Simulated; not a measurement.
Debugging an atomisation energy of C2H8SeSi, SMILES C[SiH2][Se]C (the DFT code, driven from Python).

The script, `tae.py`:
```python
# -*- coding: utf-8 -*-
"""Energy to split C2H8SeSi into its atoms."""

from collections import Counter

import dft as az


def single_point(molecule, charge=0, unpaired=0):
    calc = molecule.calculation().correlation("mp2")
    if charge:
        calc = calc.charge(charge)
    if unpaired:
        calc = calc.spin("collinear", total=unpaired)
    return calc.run().report["free_energy_ev"]

GEOMETRY = """
C    -0.77520    1.51220   -0.01120
Si   -0.36880    0.19420    1.17010
Se    1.67380   -0.61970    0.64610
C     1.12370   -1.49710   -0.94760
H    -0.88480    1.13880   -1.06860
H    -1.80730    1.99840    0.26260
H    -0.02540    2.35560    0.01470
H    -1.32160   -0.86590    1.08910
H    -0.33950    0.76110    2.57760
H     0.66540   -0.75460   -1.63860
H     0.23330   -2.22270   -0.65850
H     1.90330   -2.05540   -1.40160
"""

mol = az.Crystal.molecule()
for line in GEOMETRY.strip().splitlines():
    symbol, *xyz = line.split()
    mol = mol.atom(symbol, [float(v) for v in xyz])

# Hund ground states
unpaired = {"C": 2, "Si": 2, "Se": 2, "H": 1}
counts = Counter(site.symbol for site in mol.cartesian_sites)
atom_energy = {s: single_point(az.Crystal.molecule().atom(s, (0, 0, 0)), 0, unpaired[s]) for s in counts}
whole = single_point(mol, 0, 0)
for s, e in atom_energy.items():
    print(f"{s:2s} x{counts[s]}  {e:14.5f} eV")
print(f"C2H8SeSi: {whole:.5f} eV")
split = sum(counts[s] * e for s, e in atom_energy.items()) - whole
print(f"atomisation energy (no zero-point term): {96.485332 * split:.1f} kJ/mol, {split / sum(counts.values()):.3f} eV an atom")
```

`python tae.py` gives:
```text
Traceback (most recent call last):
  File "tae.py", line 40, in <module>
    atom_energy = {s: single_point(az.Crystal.molecule().atom(s, (0, 0, 0)), 0, unpaired[s]) for s in counts}
                      ~~~~~~~~~~~~^^^^^^^^^^^^^^^^^^^^^^^^^^^^^^^^^^^^^^^^^^^^^^^^^^^^^^^^^^
  File "tae.py", line 15, in single_point
    return calc.run().report["free_energy_ev"]
           ~~~~~~~~^^
  ...
dft.RefusalError: invalid value for `correlation`: it needs basis.gaussian or hamiltonian.integrals
```
(Library frames cut from the traceback.)

Why does it end like this?

The fault: no basis is stated. Mended:

```diff
--- before
+++ after
@@ -9,3 +9,7 @@
 def single_point(molecule, charge=0, unpaired=0):
-    calc = molecule.calculation().correlation("mp2")
+    calc = (
+        molecule.calculation()
+        .basis(gaussian="cc-pVDZ")
+        .correlation("mp2")
+    )
     if charge:
```

With that change:

Running `python tae.py` prints:
```text
C  x2     -1026.91171 eV
Si x1     -7861.23376 eV
Se x1    -65304.13025 eV
H  x8       -13.58606 eV
C2H8SeSi: -75366.90646 eV
atomisation energy (no zero-point term): 3765.9 kJ/mol, 3.253 eV an atom
```

Reading the output:
- Total energies depend on the basis set; only differences at equal settings carry meaning.
- The geometry is a force-field or estimated start, not a minimum of this method, and the basis set is short of its limit. All parts are taken at fixed geometry, without zero-point energy.
- In double-zeta sets correlated atomisation energies come out some 10 to 15 % low.
- For Al to Cl the sets with a tight d function, cc-pV(X+d)Z, are usual.
- The spin-orbit lowering of heavy atoms is left out.
- Run time: 4.2 s on 1 thread of Arm Neoverse V1, on a shared host, peak memory 0.29 GiB.
